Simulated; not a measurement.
# CH₃BS with the probe F-: a probe moved round a molecule

Aim: map the energy of CH₃BS (SMILES B1CS1) with the probe F- over two coordinates, and find its wells, ridges and stiffness.

The runs use an electronic-structure code; RHF/def2-SVPD.

## Step 1: The starting structure

SMILES `B1CS1`, 6 atoms, charge 0, spin multiplicity 1.

Atoms are counted from 1 here; the program's logs count them from 0.

Bond lengths: B1–C2 1.541 Å, B1–S3 1.759 Å, B1–H4 1.199 Å, C2–S3 1.901 Å, C2–H5 1.103 Å, C2–H6 1.103 Å. Angles: C2–B1–S3 70.0°, C2–B1–H4 149.0°, S3–B1–H4 141.0°, B1–C2–S3 60.4°, B1–C2–H5 121.6°, B1–C2–H6 121.6°, S3–C2–H5 113.9°, S3–C2–H6 113.9°, H5–C2–H6 113.3°, B1–S3–C2 49.6°.

As a file:

```tsv
atom	x (Å)	y (Å)	z (Å)
B1	-0.50400	-0.70747	-0.23148
C2	0.22636	0.61242	0.08307
S3	0.99365	-1.03849	0.62910
H4	-1.44428	-1.27073	-0.71713
H5	0.81272	1.14517	-0.68432
H6	-0.08446	1.25910	0.92075
```

This geometry comes from a loose relaxation at PBE in a small basis, which is not shown.

## Step 2: Geometry optimisation

The input, input.yaml:

```yaml
crystal:
  periodic: [false, false, false]
  atoms:
    - { symbol: B, position_ang: [-0.503999, -0.707469, -0.23148] }
    - { symbol: C, position_ang: [0.226361, 0.612419, 0.083069] }
    - { symbol: S, position_ang: [0.993651, -1.038494, 0.629101] }
    - { symbol: H, position_ang: [-1.444282, -1.270726, -0.717133] }
    - { symbol: H, position_ang: [0.81272, 1.145169, -0.684318] }
    - { symbol: H, position_ang: [-0.084462, 1.259101, 0.920751] }
basis:
  gaussian: { orbitals: def2-SVPD }
hamiltonian:
  xc: hf
output:
  forces: true
relax:
  f_tol: 0.003
  max_steps: 120
```

Run with:

```bash
> dft run input.yaml --threads 1 --pin off --max-ram 2560MiB --backend cpu --events-out ev --progress --plain --runs-dir out
```

Standard output, cut to the lines that bear on the results:

```text
Warning: RAYON_NUM_THREADS=1 ignored (pool sized by the plan → 1); use --threads N
[...]
Functional definition: HF
[...]
961 factors; integrals over basis functions are off by at most 2.7e-4 eV
[...]
mean field -12561.99574547 eV, -461.6448288197 hartree, gradient 1.4e-5 eV, S^2 0.000000; 0 other end points of the search recorded, 0 dependent functions left out
[...]
reference -12561.99574547 eV, -461.6448288197 hartree; 15, 15 occupied and 76, 76 virtual orbitals, 961 factors
relax step   1: F+E_penalty+E_count = -12561.99574547 eV  Δ(F+E_penalty+E_count) = +0.000e0 eV  max|allowed force component| = 5.134e-1 eV/Å  Δτ_max = 0.0000 Å  (30 SCF iters, accepted)
[...]
relax step   4: F+E_penalty+E_count = -12562.01892595 eV  Δ(F+E_penalty+E_count) = +1.296e-4 eV  max|allowed force component| = 8.201e-2 eV/Å  Δτ_max = 0.0073 Å  (23 SCF iters, rejected (line search))
[...]
relax step   5: F+E_penalty+E_count = -12562.01923242 eV  Δ(F+E_penalty+E_count) = -1.769e-4 eV  max|allowed force component| = 1.720e-3 eV/Å  Δτ_max = 0.0030 Å  (23 SCF iters, accepted)
961 factors; integrals over basis functions are off by at most 2.6e-4 eV
[...]
mean field -12562.01923242 eV, -461.6456919492 hartree, gradient 2.6e-5 eV, S^2 0.000000; 1 other end points of the search recorded, 0 dependent functions left out
[...]
reference -12562.01923242 eV, -461.6456919492 hartree; 15, 15 occupied and 76, 76 virtual orbitals, 961 factors
Total energy: -12562.01923242 eV, -461.6456919492 hartree
Atom 0 at    -0.500956    -0.706782    -0.229854 Å, force    -0.000871     0.001090    -0.000564 eV/Å
Atom 1 at     0.232240     0.604680     0.086902 Å, force     0.001325     0.001152     0.000655 eV/Å
Atom 2 at     0.996524    -1.018989     0.629336 Å, force     0.000167     0.000134     0.000103 eV/Å
Atom 3 at    -1.436762    -1.244648    -0.714767 Å, force    -0.000662    -0.001720    -0.000239 eV/Å
Atom 4 at     0.796635     1.126723    -0.676860 Å, force    -0.000190    -0.000272     0.000400 eV/Å
Atom 5 at    -0.087692     1.239016     0.905233 Å, force     0.000231    -0.000384    -0.000355 eV/Å
Dipole moment:    -0.191713     0.225943    -0.123195 e Å
```

Wall time 8.6 s (1 thread of Arm Neoverse V2, shared host); peak memory 0.15 GiB.

Relaxation path:

```tsv
step	energy from step 1 (eV)	largest force component (eV/Å)
1	0.0000	0.5134
2	-0.0209	0.1959
3	-0.0233	0.0446
4	-0.0232	0.0820
5	-0.0235	0.0017
```

Close pairs (by a distance rule), those that changed most:

```tsv
bond	before (Å)	after (Å)	change (Å)
C2–S3	1.901	1.875	-0.026
C2–H5	1.103	1.084	-0.019
C2–H6	1.103	1.084	-0.019
B1–H4	1.199	1.183	-0.016
B1–C2	1.541	1.536	-0.005
B1–S3	1.759	1.754	-0.004
```

## Step 3: The part F− alone, at the geometry typed

The input, input.yaml:

```yaml
crystal:
  periodic: [false, false, false]
  atoms:
    - { symbol: F, position_ang: [0.0, 0.0, 0.0] }
total_charge: -1
basis:
  gaussian: { orbitals: def2-SVPD }
hamiltonian:
  xc: hf
```

Run with:

```bash
> dft run input.yaml --threads 1 --pin off --max-ram 2560MiB --backend cpu --events-out ev --progress --plain --runs-dir out
```

Standard output:

```text
Warning: RAYON_NUM_THREADS=1 ignored (pool sized by the plan → 1); use --threads N
Engine: dft, aarch64-unknown-linux-gnu
[... 1 set-up line as earlier in the session ...]
  exchange = exact_x
  correlation = 0
184 factors; their error is unknown
mean field evaluation 1: about -2700.6682 eV, gradient 3.9e1 eV
mean field evaluation 2: about -2701.6895 eV, gradient 3.1e1 eV
mean field evaluation 4: about -2703.0516 eV, gradient 1.2e-1 eV
mean field evaluation 8: about -2703.1861 eV, gradient 1.5e-4 eV
mean field -2703.18607270 eV, -99.3402558863 hartree, gradient 3.6e-6 eV, S^2 0.000000; 0 other end points of the search recorded, 0 dependent functions left out
reference -2703.18607270 eV, -99.3402558863 hartree; 5, 5 occupied and 18, 18 virtual orbitals, 184 factors
Total energy: -2703.18607270 eV, -99.3402558863 hartree
```

Run time: 0.04 s. Hardware: 1 thread of Arm Neoverse V2, shared host; peak memory 0.056 GiB.

## Step 4: The grid

The probe is moved over the molecule's main plane (x and y are the axes of that plane, centred on the molecule).

- x of the probe's F atom: 17 values from −4.0 to 4.0 Å
- y of the probe's F atom: 21 values from −5.0 to 5.0 Å

Nothing else is relaxed (molecule and probe rigid). Energies count from molecule and probe far apart, each relaxed in its own basis (no counterpoise correction). Points are written as (first, second).

The probe F- moves over a plane: the molecule's main plane. The molecule is turned into the frame of its main axes, as the inputs below show.

Below, 3 of the grid's runs; all are launched alike.

## Step 5: Point (−3.0 Å, 2.5 Å)

The input, input.yaml:

```yaml
crystal:
  periodic: [false, false, false]
  atoms:
    - { symbol: B, position_ang: [-0.360055, -0.829359, 0.0] }
    - { symbol: C, position_ang: [-0.724017, 0.662411, 0.0] }
    - { symbol: S, position_ang: [1.084072, 0.166948, 0.0] }
    - { symbol: H, position_ang: [-0.726413, -1.954505, -5.0e-06] }
    - { symbol: H, position_ang: [-1.047676, 1.157613, -0.907977] }
    - { symbol: H, position_ang: [-1.047684, 1.157624, 0.90797] }
    - { symbol: F, position_ang: [-3.0, 2.5, 0.0] }
total_charge: -1
basis:
  gaussian: { orbitals: def2-SVPD }
hamiltonian:
  xc: hf
output:
  forces: true
```

Run with:

```bash
> dft run input.yaml --threads 1 --pin off --max-ram 2560MiB --backend cpu --events-out ev --progress --plain --runs-dir out
```

Standard output, cut to the lines that bear on the results:

```text
Warning: RAYON_NUM_THREADS=1 ignored (pool sized by the plan → 1); use --threads N
[...]
[... 1 set-up line as earlier in the session ...]
[...]
1104 factors; integrals over basis functions are off by at most 9.0e-4 eV
[...]
mean field -15265.62889274 eV, -561.0015143933 hartree, gradient 2.5e-5 eV, S^2 0.000000; 0 other end points of the search recorded, 0 dependent functions left out
[...]
reference -15265.62889274 eV, -561.0015143933 hartree; 20, 20 occupied and 94, 94 virtual orbitals, 1104 factors
Total energy: -15265.62889274 eV, -561.0015143933 hartree
Atom 0 at    -0.360055    -0.829359     0.000000 Å, force    -0.275539     0.449181    -0.000001 eV/Å
Atom 1 at    -0.724017     0.662411     0.000000 Å, force    -0.456172    -0.334375     0.000013 eV/Å
Atom 2 at     1.084072     0.166948     0.000000 Å, force     0.857132    -0.171885     0.000015 eV/Å
Atom 3 at    -0.726413    -1.954505    -0.000005 Å, force     0.026309    -0.119573     0.000008 eV/Å
Atom 4 at    -1.047676     1.157613    -0.907977 Å, force    -0.102013     0.118241     0.265289 eV/Å
Atom 5 at    -1.047684     1.157624     0.907970 Å, force    -0.101975     0.118194    -0.265327 eV/Å
Atom 6 at    -3.000000     2.500000     0.000000 Å, force     0.052259    -0.059783     0.000002 eV/Å
Dipole moment:     1.792942    -1.564662    -0.000000 e Å
```

Wall time 2 s (1 thread of Arm Neoverse V2, shared host); peak memory 0.2 GiB.

On the map this point reads −41 kJ/mol.

## Step 6: The run at (−1.0 Å, 2.0 Å)

input.yaml, as its differences from that of step 5:

```diff
@@ -9,3 +9,3 @@
     - { symbol: H, position_ang: [-1.047684, 1.157624, 0.90797] }
-    - { symbol: F, position_ang: [-3.0, 2.5, 0.0] }
+    - { symbol: F, position_ang: [-1.0, 2.0, 0.0] }
 total_charge: -1
```

Run with:

```bash
> dft run input.yaml --threads 1 --pin off --max-ram 2560MiB --backend cpu --events-out ev --progress --plain --runs-dir out
```

Standard output, cut to the lines that bear on the results:

```text
Warning: RAYON_NUM_THREADS=1 ignored (pool sized by the plan → 1); use --threads N
[...]
[... 1 set-up line as earlier in the session ...]
[...]
1104 factors; integrals over basis functions are off by at most 9.7e-4 eV
[...]
mean field -15255.26689569 eV, -560.6207180252 hartree, gradient 7.1e-5 eV, S^2 0.000000; 0 other end points of the search recorded, 0 dependent functions left out
[...]
reference -15255.26689569 eV, -560.6207180252 hartree; 20, 20 occupied and 94, 94 virtual orbitals, 1104 factors
Total energy: -15255.26689569 eV, -560.6207180252 hartree
Atom 0 at    -0.360055    -0.829359     0.000000 Å, force     0.032444    -0.475207    -0.000007 eV/Å
Atom 1 at    -0.724017     0.662411     0.000000 Å, force     1.209893   -11.440489    -0.000051 eV/Å
Atom 2 at     1.084072     0.166948     0.000000 Å, force     1.736421    -0.082052     0.000016 eV/Å
Atom 3 at    -0.726413    -1.954505    -0.000005 Å, force     0.018391    -0.366614     0.000009 eV/Å
Atom 4 at    -1.047676     1.157613    -0.907977 Å, force    -1.029879    -5.265563    -7.045865 eV/Å
Atom 5 at    -1.047684     1.157624     0.907970 Å, force    -1.029935    -5.265610     7.045987 eV/Å
Atom 6 at    -1.000000     2.000000     0.000000 Å, force    -0.937335    22.895535    -0.000089 eV/Å
Dipole moment:     0.159328    -0.372169    -0.000002 e Å
```

Wall time 2.8 s (1 thread of Arm Neoverse V2, shared host); peak memory 0.21 GiB.

That is 959 kJ/mol from the zero.

## Step 7: Point (−3.0 Å, 1.5 Å)

input.yaml, as its differences from that of step 6:

```diff
@@ -9,3 +9,3 @@
     - { symbol: H, position_ang: [-1.047684, 1.157624, 0.90797] }
-    - { symbol: F, position_ang: [-1.0, 2.0, 0.0] }
+    - { symbol: F, position_ang: [-3.0, 1.5, 0.0] }
 total_charge: -1
```

Run with:

```bash
> dft run input.yaml --threads 1 --pin off --max-ram 2560MiB --backend cpu --events-out ev --progress --plain --runs-dir out
```

Standard output, cut to the lines that bear on the results:

```text
Warning: RAYON_NUM_THREADS=1 ignored (pool sized by the plan → 1); use --threads N
[...]
[... 1 set-up line as earlier in the session ...]
[...]
1104 factors; integrals over basis functions are off by at most 9.0e-4 eV
[...]
mean field -15265.55341889 eV, -560.9987407803 hartree, gradient 1.3e-5 eV, S^2 0.000000; 0 other end points of the search recorded, 0 dependent functions left out
[...]
reference -15265.55341889 eV, -560.9987407803 hartree; 20, 20 occupied and 94, 94 virtual orbitals, 1104 factors
Total energy: -15265.55341889 eV, -560.9987407803 hartree
Atom 0 at    -0.360055    -0.829359     0.000000 Å, force    -0.400980     0.677029     0.000000 eV/Å
Atom 1 at    -0.724017     0.662411     0.000000 Å, force    -0.612086    -0.279401     0.000013 eV/Å
Atom 2 at     1.084072     0.166948     0.000000 Å, force     1.487813    -0.308251     0.000014 eV/Å
Atom 3 at    -0.726413    -1.954505    -0.000005 Å, force     0.027898    -0.128361     0.000007 eV/Å
Atom 4 at    -1.047676     1.157613    -0.907977 Å, force     0.055535    -0.069557     0.313168 eV/Å
Atom 5 at    -1.047684     1.157624     0.907970 Å, force     0.055578    -0.069609    -0.313203 eV/Å
Atom 6 at    -3.000000     1.500000     0.000000 Å, force    -0.613758     0.178150     0.000000 eV/Å
Dipole moment:     1.584776    -0.809185    -0.000000 e Å
```

It took 2.1 s on 1 thread of Arm Neoverse V2, shared host; peak memory 0.2 GiB.

That is −34 kJ/mol from the zero.

## Step 8: All points together

309 points were computed, and 48 have no value (skipped by design, atoms too close, or no result). Energies in kJ/mol, from molecule and probe far apart, each relaxed in its own basis (no counterpoise correction); the table lists every other line.

```tsv
y of the probe's F atom (Å) ↓, x of the probe's F atom (Å) →	−4.0	−3.0	−2.0	−1.0	0.0	1.0	2.0	3.0	4.0
5.0	−11	−13	−14	−12	−8	−3	0	3	4
4.0	−17	−22	−26	−24	−16	−7	−1	3	5
3.0	−24	−36	−34	−1	−1	−5	−3	1	5
2.0	−31	−40	190	959	478	227	74	6	4
1.0	−33	−26	693	–	–	–	–	74	1
0.0	−30	−21	505	–	–	–	–	79	−3
−1.0	−26	−28	210	–	–	–	360	−3	−5
−2.0	−22	−30	146	–	–	221	21	−10	−1
−3.0	−18	−28	−17	122	107	0	−9	−3	2
−4.0	−13	−20	−29	−31	−23	−14	−6	0	3
−5.0	−9	−12	−16	−17	−13	−8	−3	1	2
```

The largest force on an atom (eV/Å) at each point:

```
y of the probe's F atom (Å) ↓, x of the probe's F atom (Å) →  −4.0  −3.0  −2.0  −1.0   0.0  1.0   2.0  3.0  4.0
                                                         5.0   0.2   0.2   0.3   0.3   0.2  0.2   0.3  0.3  0.3
                                                         4.0   0.3   0.4   0.4   0.5   0.3  0.4   0.4  0.4  0.4
                                                         3.0   0.5   0.7   0.9   1.7   1.1  0.9   0.8  0.5  0.4
                                                         2.0   0.7   1.2   8.7  22.9  11.0  6.9   3.1  0.8  0.5
                                                         1.0   0.9   1.8  21.7     –     –    –     –  2.9  0.6
                                                         0.0   1.0   1.9  14.2     –     –    –     –  3.3  0.6
                                                        −1.0   0.9   1.5   6.5     –     –    –  14.5  1.2  0.6
                                                        −2.0   0.8   1.2   6.1     –     –  6.5   1.5  0.8  0.5
                                                        −3.0   0.7   1.0   1.4   6.3   4.9  0.8   0.6  0.5  0.4
                                                        −4.0   0.6   0.8   0.9   0.9   0.9  0.7   0.4  0.3  0.2
                                                        −5.0   0.4   0.6   0.7   0.7   0.6  0.5   0.3  0.2  0.2
```

## Step 9: Results

```
                                            quantity                                                                       value
                                        lowest point                         (−3.0 Å, 2.5 Å) [nearest 2 H at 2.54 Å], −41 kJ/mol
highest computed point (blank points may lie higher)                               (−1.5 Å, 1.5 Å), 1626 kJ/mol above the lowest
                     largest force on an atom (eV/Å)  0.2 at (4.0 Å, −5.0 Å) to 39.5 at (−1.5 Å, 1.5 Å); 0.9 at the lowest point
                             time for the whole task                                             11 min on 1 thread, shared host
```

The lowest computed point is at (−3.0 Å, 2.5 Å) [nearest 2 H at 2.54 Å], −41 kJ/mol from molecule and probe far apart, each relaxed in its own basis (no counterpoise correction). The grid is coarse, so the lowest point of the scanned range may lie between grid points; coordinates that were held can hide deeper minima. The highest computed point, (−1.5 Å, 1.5 Å) [nearest 2 H at 1.07 Å], lies 1626 kJ/mol above the lowest. Between some neighbouring points the energy changes steeply, from close contacts of the rigid frames or a change of state; the map doesn't tell which. No counterpoise correction was made, so wells between separate parts tend to come out somewhat too deep.
